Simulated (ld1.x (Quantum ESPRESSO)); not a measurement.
# Iodine: generating and testing a PAW potential, part 2 of 2

Aim: build the potential from the settings below, then test how well it stands in for the atom: other configurations, scattering, ghost states and the plane-wave cutoff that it needs.

ld1.x (Quantum ESPRESSO) 7.5; PBE, scalar-relativistic. Step numbers count through all parts.

## 3. Transferability test

File I.test.in:

```
 &input
   title='I', zed=53., rel=1, dft='PBE', iswitch=2,
   config='[Kr] 4d10 5s2 5p5'
 /
 &test
   file_pseudo='I.UPF', nconf=8,
   configts(1)='4s2 4p6 4d10 5s2 5p5',
   configts(2)='4s2 4p6 4d10 5s2 5p4',
   configts(3)='4s2 4p6 4d10 5s2 5p3',
   configts(4)='4s2 4p6 4d10 5s2 5p2',
   configts(5)='4s2 4p6 4d10 5s2 5p4.5',
   configts(6)='4s2 4p6 4d9 5s2 5p5',
   configts(7)='4s2 4p6 4d10 5s2 5p5.3',
   configts(8)='4s2 4p5 4d10 5s2 5p5'
 /
```

Started as:

```bash
$ ld1.x < I.test.in > I.test.out
```

I.test.out, the pseudopotential blocks:

```text
     ---------------------- Testing the pseudopotential ----------------------

     I
     scalar relativistic calculation

     atomic number is 53.00   valence charge is 25.00
     dft =SLA  PW   PBX  PBC   lsd =0 sic =0 latt =0  beta=0.20 tr2=1.0E-14
     mesh =1247 r(mesh) =  99.95380 xmin = -7.00 dx = 0.01250

     n l     nl             e AE (Ry)        e PS (Ry)    De AE-PS (Ry)
     1 0     4S   1( 2.00)      -13.27346      -13.27299       -0.00047
     2 1     4P   1( 6.00)       -9.37618       -9.37566       -0.00052
     3 2     4D   1(10.00)       -3.69545       -3.69506       -0.00039
     2 0     5S   1( 2.00)       -1.27940       -1.27931       -0.00009
     3 1     5P   1( 5.00)       -0.52079       -0.52075       -0.00004

     eps = 2.7E-15  iter =  8

     Etot =  -14232.800439 Ry,   -7116.400219 Ha, -193647.115053 eV
     Etotps =  -902.970292 Ry,    -451.485146 Ha,  -12285.536697 eV

     Ekin =     762.075711 Ry,     381.037855 Ha,   10368.568259 eV
     Encl =   -1788.548708 Ry,    -894.274354 Ha,  -24334.444852 eV
     Ehrt =     485.528713 Ry,     242.764356 Ha,    6605.954666 eV
     Ecxc =    -362.026008 Ry,    -181.013004 Ha,   -4925.614770 eV
     (Ecc =      -0.001841 Ry,      -0.000921 Ha,      -0.025054 eV)

     ---------------------- End of pseudopotential test ----------------------

     ---------------------- Testing the pseudopotential ----------------------

     I
     scalar relativistic calculation

     atomic number is 53.00   valence charge is 25.00
     dft =SLA  PW   PBX  PBC   lsd =0 sic =0 latt =0  beta=0.20 tr2=1.0E-14
     mesh =1247 r(mesh) =  99.95380 xmin = -7.00 dx = 0.01250

     n l     nl             e AE (Ry)        e PS (Ry)    De AE-PS (Ry)
     1 0     4S   1( 2.00)      -13.97663      -13.97567       -0.00096
     2 1     4P   1( 6.00)      -10.07894      -10.07798       -0.00096
     3 2     4D   1(10.00)       -4.39627       -4.39549       -0.00078
     2 0     5S   1( 2.00)       -1.92933       -1.92910       -0.00022
     3 1     5P   1( 4.00)       -1.12812       -1.12800       -0.00012

     eps = 6.7E-16  iter = 11

     Etot =  -14231.982320 Ry,   -7115.991160 Ha, -193635.983973 eV
     Etotps =  -902.152016 Ry,    -451.076008 Ha,  -12274.403485 eV
     dEtot_ae =       0.818119 Ry
     dEtot_ps =       0.818276 Ry,   Delta E=      -0.000157 Ry

     Ekin =     761.232490 Ry,     380.616245 Ha,   10357.095660 eV
     Encl =   -1770.643524 Ry,    -885.321762 Ha,  -24090.832419 eV
     Ehrt =     468.698693 Ry,     234.349347 Ha,    6376.970588 eV
     Ecxc =    -361.439676 Ry,    -180.719838 Ha,   -4917.637314 eV
     (Ecc =      -0.001841 Ry,      -0.000921 Ha,      -0.025054 eV)

     ---------------------- End of pseudopotential test ----------------------

     ---------------------- Testing the pseudopotential ----------------------

     I
     scalar relativistic calculation

     atomic number is 53.00   valence charge is 25.00
     dft =SLA  PW   PBX  PBC   lsd =0 sic =0 latt =0  beta=0.20 tr2=1.0E-14
     mesh =1247 r(mesh) =  99.95380 xmin = -7.00 dx = 0.01250

     n l     nl             e AE (Ry)        e PS (Ry)    De AE-PS (Ry)
     1 0     4S   1( 2.00)      -14.77297      -14.77142       -0.00155
     2 1     4P   1( 6.00)      -10.87440      -10.87291       -0.00149
     3 2     4D   1(10.00)       -5.18798       -5.18672       -0.00126
     2 0     5S   1( 2.00)       -2.64620       -2.64580       -0.00040
     3 1     5P   1( 3.00)       -1.79929       -1.79908       -0.00021

     eps = 7.6E-15  iter = 11

     Etot =  -14230.523651 Ry,   -7115.261826 Ha, -193616.137782 eV
     Etotps =  -900.693120 Ry,    -450.346560 Ha,  -12254.554186 eV
     dEtot_ae =       2.276787 Ry
     dEtot_ps =       2.277173 Ry,   Delta E=      -0.000385 Ry

     Ekin =     759.686510 Ry,     379.843255 Ha,   10336.061522 eV
     Encl =   -1750.052315 Ry,    -875.026157 Ha,  -23810.674745 eV
     Ehrt =     450.441902 Ry,     225.220951 Ha,    6128.574290 eV
     Ecxc =    -360.769217 Ry,    -180.384608 Ha,   -4908.515253 eV
     (Ecc =      -0.001841 Ry,      -0.000921 Ha,      -0.025054 eV)

     ---------------------- End of pseudopotential test ----------------------

     ---------------------- Testing the pseudopotential ----------------------

     I
     scalar relativistic calculation

     atomic number is 53.00   valence charge is 25.00
     dft =SLA  PW   PBX  PBC   lsd =0 sic =0 latt =0  beta=0.20 tr2=1.0E-14
     mesh =1247 r(mesh) =  99.95380 xmin = -7.00 dx = 0.01250

     n l     nl             e AE (Ry)        e PS (Ry)    De AE-PS (Ry)
     1 0     4S   1( 2.00)      -15.64677      -15.64467       -0.00210
     2 1     4P   1( 6.00)      -11.74675      -11.74479       -0.00196
     3 2     4D   1(10.00)       -6.05451       -6.05284       -0.00167
     2 0     5S   1( 2.00)       -3.41498       -3.41442       -0.00056
     3 1     5P   1( 2.00)       -2.52054       -2.52029       -0.00025

     eps = 4.5E-15  iter = 10

     Etot =  -14228.368071 Ry,   -7114.184035 Ha, -193586.809613 eV
     Etotps =  -898.537164 Ry,    -449.268582 Ha,  -12225.220907 eV
     dEtot_ae =       4.432368 Ry
     dEtot_ps =       4.433129 Ry,   Delta E=      -0.000761 Ry

     Ekin =     757.372804 Ry,     378.686402 Ha,   10304.581954 eV
     Encl =   -1727.112854 Ry,    -863.556427 Ha,  -23498.567484 eV
     Ehrt =     431.243341 Ry,     215.621670 Ha,    5867.364555 eV
     Ecxc =    -360.040454 Ry,    -180.020227 Ha,   -4898.599934 eV
     (Ecc =      -0.001841 Ry,      -0.000921 Ha,      -0.025054 eV)

     ---------------------- End of pseudopotential test ----------------------

     ---------------------- Testing the pseudopotential ----------------------

     I
     scalar relativistic calculation

     atomic number is 53.00   valence charge is 25.00
     dft =SLA  PW   PBX  PBC   lsd =0 sic =0 latt =0  beta=0.20 tr2=1.0E-14
     mesh =1247 r(mesh) =  99.95380 xmin = -7.00 dx = 0.01250

     n l     nl             e AE (Ry)        e PS (Ry)    De AE-PS (Ry)
     1 0     4S   1( 2.00)      -13.61202      -13.61133       -0.00070
     2 1     4P   1( 6.00)       -9.71458       -9.71386       -0.00072
     3 2     4D   1(10.00)       -4.03310       -4.03253       -0.00057
     2 0     5S   1( 2.00)       -1.59469       -1.59454       -0.00015
     3 1     5P   1( 4.50)       -0.81530       -0.81522       -0.00008

     eps = 3.2E-15  iter =  9

     Etot =  -14232.467336 Ry,   -7116.233668 Ha, -193642.582957 eV
     Etotps =  -902.637125 Ry,    -451.318562 Ha,  -12281.003718 eV
     dEtot_ae =       0.333103 Ry
     dEtot_ps =       0.333168 Ry,   Delta E=      -0.000065 Ry

     Ekin =     761.737139 Ry,     380.868569 Ha,   10363.961748 eV
     Encl =   -1779.962331 Ry,    -889.981165 Ha,  -24217.621242 eV
     Ehrt =     477.333451 Ry,     238.666725 Ha,    6494.452448 eV
     Ecxc =    -361.745383 Ry,    -180.872692 Ha,   -4921.796672 eV
     (Ecc =      -0.001841 Ry,      -0.000921 Ha,      -0.025054 eV)

     ---------------------- End of pseudopotential test ----------------------

     ---------------------- Testing the pseudopotential ----------------------

     I
     scalar relativistic calculation

     atomic number is 53.00   valence charge is 25.00
     dft =SLA  PW   PBX  PBC   lsd =0 sic =0 latt =0  beta=0.20 tr2=1.0E-14
     mesh =1247 r(mesh) =  99.95380 xmin = -7.00 dx = 0.01250

     n l     nl             e AE (Ry)        e PS (Ry)    De AE-PS (Ry)
     1 0     4S   1( 2.00)      -14.56003      -14.55590       -0.00414
     2 1     4P   1( 6.00)      -10.63643      -10.63322       -0.00321
     3 2     4D   1( 9.00)       -4.89422       -4.89064       -0.00358
     2 0     5S   1( 2.00)       -2.08844       -2.08737       -0.00107
     3 1     5P   1( 5.00)       -1.23376       -1.23317       -0.00058

     eps = 9.2E-15  iter = 17

     Etot =  -14228.519390 Ry,   -7114.259695 Ha, -193588.868420 eV
     Etotps =  -898.689525 Ry,    -449.344762 Ha,  -12227.293884 eV
     dEtot_ae =       4.281049 Ry
     dEtot_ps =       4.280768 Ry,   Delta E=       0.000281 Ry

     Ekin =     756.776822 Ry,     378.388411 Ha,   10296.473203 eV
     Encl =   -1753.441503 Ry,    -876.720751 Ha,  -23856.786993 eV
     Ehrt =     458.442734 Ry,     229.221367 Ha,    6237.431148 eV
     Ecxc =    -360.467578 Ry,    -180.233789 Ha,   -4904.411243 eV
     (Ecc =      -0.001841 Ry,      -0.000921 Ha,      -0.025054 eV)

     ---------------------- End of pseudopotential test ----------------------

     ---------------------- Testing the pseudopotential ----------------------

     I
     scalar relativistic calculation

     atomic number is 53.00   valence charge is 25.00
     dft =SLA  PW   PBX  PBC   lsd =0 sic =0 latt =0  beta=0.20 tr2=1.0E-14
     mesh =1247 r(mesh) =  99.95380 xmin = -7.00 dx = 0.01250

     n l     nl             e AE (Ry)        e PS (Ry)    De AE-PS (Ry)
     1 0     4S   1( 2.00)      -13.08460      -13.08424       -0.00036
     2 1     4P   1( 6.00)       -9.18736       -9.18695       -0.00041
     3 2     4D   1(10.00)       -3.50690       -3.50660       -0.00030
     2 0     5S   1( 2.00)       -1.10122       -1.10115       -0.00007
     3 1     5P   1( 5.30)       -0.35438       -0.35436       -0.00002

     eps = 5.1E-15  iter =  8

     Etot =  -14232.931472 Ry,   -7116.465736 Ha, -193648.897846 eV
     Etotps =  -903.101343 Ry,    -451.550671 Ha,  -12287.319728 eV
     dEtot_ae =      -0.131033 Ry
     dEtot_ps =      -0.131050 Ry,   Delta E=       0.000017 Ry

     Ekin =     762.204015 Ry,     381.102007 Ha,   10370.313921 eV
     Encl =   -1793.308894 Ry,    -896.654447 Ha,  -24399.210487 eV
     Ehrt =     490.183521 Ry,     245.091761 Ha,    6669.286561 eV
     Ecxc =    -362.179984 Ry,    -181.089992 Ha,   -4927.709724 eV
     (Ecc =      -0.001841 Ry,      -0.000921 Ha,      -0.025054 eV)

     ---------------------- End of pseudopotential test ----------------------

     ---------------------- Testing the pseudopotential ----------------------

     I
     scalar relativistic calculation

     atomic number is 53.00   valence charge is 25.00
     dft =SLA  PW   PBX  PBC   lsd =0 sic =0 latt =0  beta=0.20 tr2=1.0E-14
     mesh =1247 r(mesh) =  99.95380 xmin = -7.00 dx = 0.01250

     n l     nl             e AE (Ry)        e PS (Ry)    De AE-PS (Ry)
     1 0     4S   1( 2.00)      -14.64197      -14.63748       -0.00449
     2 1     4P   1( 5.00)      -10.71152      -10.70772       -0.00380
     3 2     4D   1(10.00)       -4.95516       -4.95163       -0.00353
     2 0     5S   1( 2.00)       -2.09515       -2.09357       -0.00158
     3 1     5P   1( 5.00)       -1.23657       -1.23587       -0.00070

     eps = 3.1E-15  iter = 19

     Etot =  -14222.775261 Ry,   -7111.387630 Ha, -193510.715557 eV
     Etotps =  -892.940225 Ry,    -446.470112 Ha,  -12149.070672 eV
     dEtot_ae =      10.025178 Ry
     dEtot_ps =      10.030068 Ry,   Delta E=      -0.004890 Ry

     Ekin =     749.320821 Ry,     374.660410 Ha,   10195.029135 eV
     Encl =   -1739.329932 Ry,    -869.664966 Ha,  -23664.789292 eV
     Ehrt =     457.227328 Ry,     228.613664 Ha,    6220.894717 eV
     Ecxc =    -360.158442 Ry,    -180.079221 Ha,   -4900.205232 eV
     (Ecc =      -0.001841 Ry,      -0.000921 Ha,      -0.025054 eV)

     ---------------------- End of pseudopotential test ----------------------
```

Energies count from the reference configuration 4s2 4p6 4d10 5s2 5p5; the error is all-electron less pseudo.

| valence configuration | charge | ΔE all-electron (eV) | error AE − PS (meV) |
| --- | --- | --- | --- |
| 4s2 4p6 4d10 5s2 5p4 | +1 | 11.131 | -2.1 |
| 4s2 4p6 4d10 5s2 5p3 | +2 | 30.977 | -5.2 |
| 4s2 4p6 4d10 5s2 5p2 | +3 | 60.305 | -10 |
| 4s2 4p6 4d10 5s2 5p4.5 | +0.5 | 4.532 | -0.9 |
| 4s2 4p6 4d9 5s2 5p5 | +1 | 58.247 | +3.8 |
| 4s2 4p6 4d10 5s2 5p5.3 | -0.3 | -1.783 | +0.2 |
| 4s2 4p5 4d10 5s2 5p5 | +1 | 136.399 | -67 |

## 4. Logarithmic derivatives

Taken from the files of the generation run. The phase is arctan(r·u′/u) with u = r·R, unwrapped, with energies in Ry. A pole is an energy at which the radial function vanishes at the test radius. The pseudo phase is shifted by a multiple of π to meet the all-electron one at the reference energy. Levels narrower than the energy grid can be missing from the poles. The last column is the largest difference on the grid between −1 and +1 Ry.

```tsv
channel	radius (bohr)	reference (Ry)	poles AE	poles PS	window around the reference with phases within 0.05 rad (Ry)	largest difference near zero (rad)
s	1.71	-1.28	-13.19	-13.19	the whole range	0.001
p	1.71	-0.52	-9.20	-9.20	the whole range	0.007
d	1.71	-3.70	-3.18	-3.18	the whole range	0.001
```

Phases (rad) along the scan:

```
E (Ry)    p AE    p PS    d AE    d PS
-15.00   1.400   1.400   1.413   1.413
-14.04   1.391   1.391   1.407   1.407
-13.08   1.381   1.380   1.400   1.400
-12.12   1.366   1.365   1.392   1.392
-11.16   1.341   1.340   1.383   1.383
-10.20   1.269   1.268   1.372   1.372
 -9.24  -1.544  -1.544   1.358   1.358
 -8.28  -1.736  -1.737   1.341   1.341
 -7.32  -1.777  -1.778   1.317   1.317
 -6.36  -1.808  -1.809   1.278   1.278
 -5.40  -1.839  -1.841   1.199   1.199
 -4.44  -1.879  -1.880   0.835   0.835
 -3.48  -1.932  -1.933  -1.441  -1.440
 -2.52  -2.011  -2.012  -1.693  -1.693
 -1.56  -2.144  -2.145  -1.779  -1.779
 -0.60  -2.409  -2.409  -1.846  -1.847
  0.36  -2.998  -3.000  -1.923  -1.923
  1.32  -3.792  -3.803  -2.033  -2.035
  2.28  -4.227  -4.240  -2.228  -2.234
  3.24  -4.427  -4.441  -2.650  -2.667
  4.20  -4.535  -4.551  -3.449  -3.479
```

## 5. Plane-wave convergence, by spherical Bessel functions

This step uses the generator's waves and projectors in a separate script. Basis: spherical Bessel functions vanishing at 20 bohr, q² up to the cutoff; potential fixed at the reference.

All-electron valence levels (Ry): 4s -13.2735, 5s -1.2794, 4p -9.3762, 5p -0.5208, 4d -3.6955. The lowest levels of each channel (Ry) by cutoff; the last column sums, over occupied levels, occupation times the distance from the level at 400 Ry. A positive value at high cutoff is not a bound level.

```
cutoff (Ry)      s #1     s #2     p #1     p #2     d #1    f #1  Σ f·Δε (mRy)
          8  -10.2662  -0.6798  -1.8771  -0.0418  -0.1719  0.1154       89840.1
         15  -12.1934  -1.0048  -7.3954  -0.4591  -0.8933  0.1154       42925.0
         30  -13.1797  -1.2347  -9.3632  -0.5204  -2.7808  0.1154        9504.2
         45  -13.2696  -1.2703  -9.3749  -0.5207  -3.5824  0.1154        1165.5
         60  -13.2727  -1.2772  -9.3759  -0.5208  -3.6906  0.1154          57.0
         90  -13.2734  -1.2794  -9.3761  -0.5208  -3.6945  0.1154          11.2
        100  -13.2735  -1.2794  -9.3762  -0.5208  -3.6950  0.1154           5.7
        140  -13.2735  -1.2795  -9.3762  -0.5208  -3.6953  0.1154           1.7
        160  -13.2736  -1.2795  -9.3762  -0.5208  -3.6954  0.1154           0.8
        200  -13.2736  -1.2795  -9.3762  -0.5208  -3.6955  0.1154           0.4
        400  -13.2736  -1.2795  -9.3762  -0.5208  -3.6955  0.1154           0.0
```

The sum stays within 10 mRy from 100 Ry and within 1 mRy from 160 Ry. The sum leaves out empty levels, which can need more. Ghost test: no level below the all-electron spectrum of its channel (s, p, d, f tested).

## 6. Results

The summary covers parts 1 to 2.

| quantity | value |
| --- | --- |
| cutoffs for 10 and 1 mRy, occupied levels | 100 Ry and 160 Ry |
| bound ghosts | none found |
| largest test error (AE − PS) | -67 meV, for 4s2 4p5 4d10 5s2 5p5 |
| largest phase difference near zero energy, channels read | 0.007 rad |
| lowest eigenvalue of the overlap (Bessel basis) | 0.248 (s) |

In words: By total energies transferability is fair: the largest error is 67 meV on 136.4 eV, for 4s2 4p5 4d10 5s2 5p5. That test lies far up in energy; among those under 40 eV, nearer to bonding, the largest error is 5.2 meV. By its cutoff, 100 Ry for the looser tolerance, it is hard. The slowest occupied level is 4d: taken alone it needs 100 Ry to come within 1 mRy, against 70 Ry for 5s. The Bessel-basis test finds no level below the valence levels. Near zero energy the phases of the channels with partial waves agree within 0.007 rad. All of this concerns the isolated atom, not yet a solid.

Run time: the run behind this took 2.6 s of wall time on one thread of Arm Neoverse N1. The machine was shared with other jobs, which can slow a run.
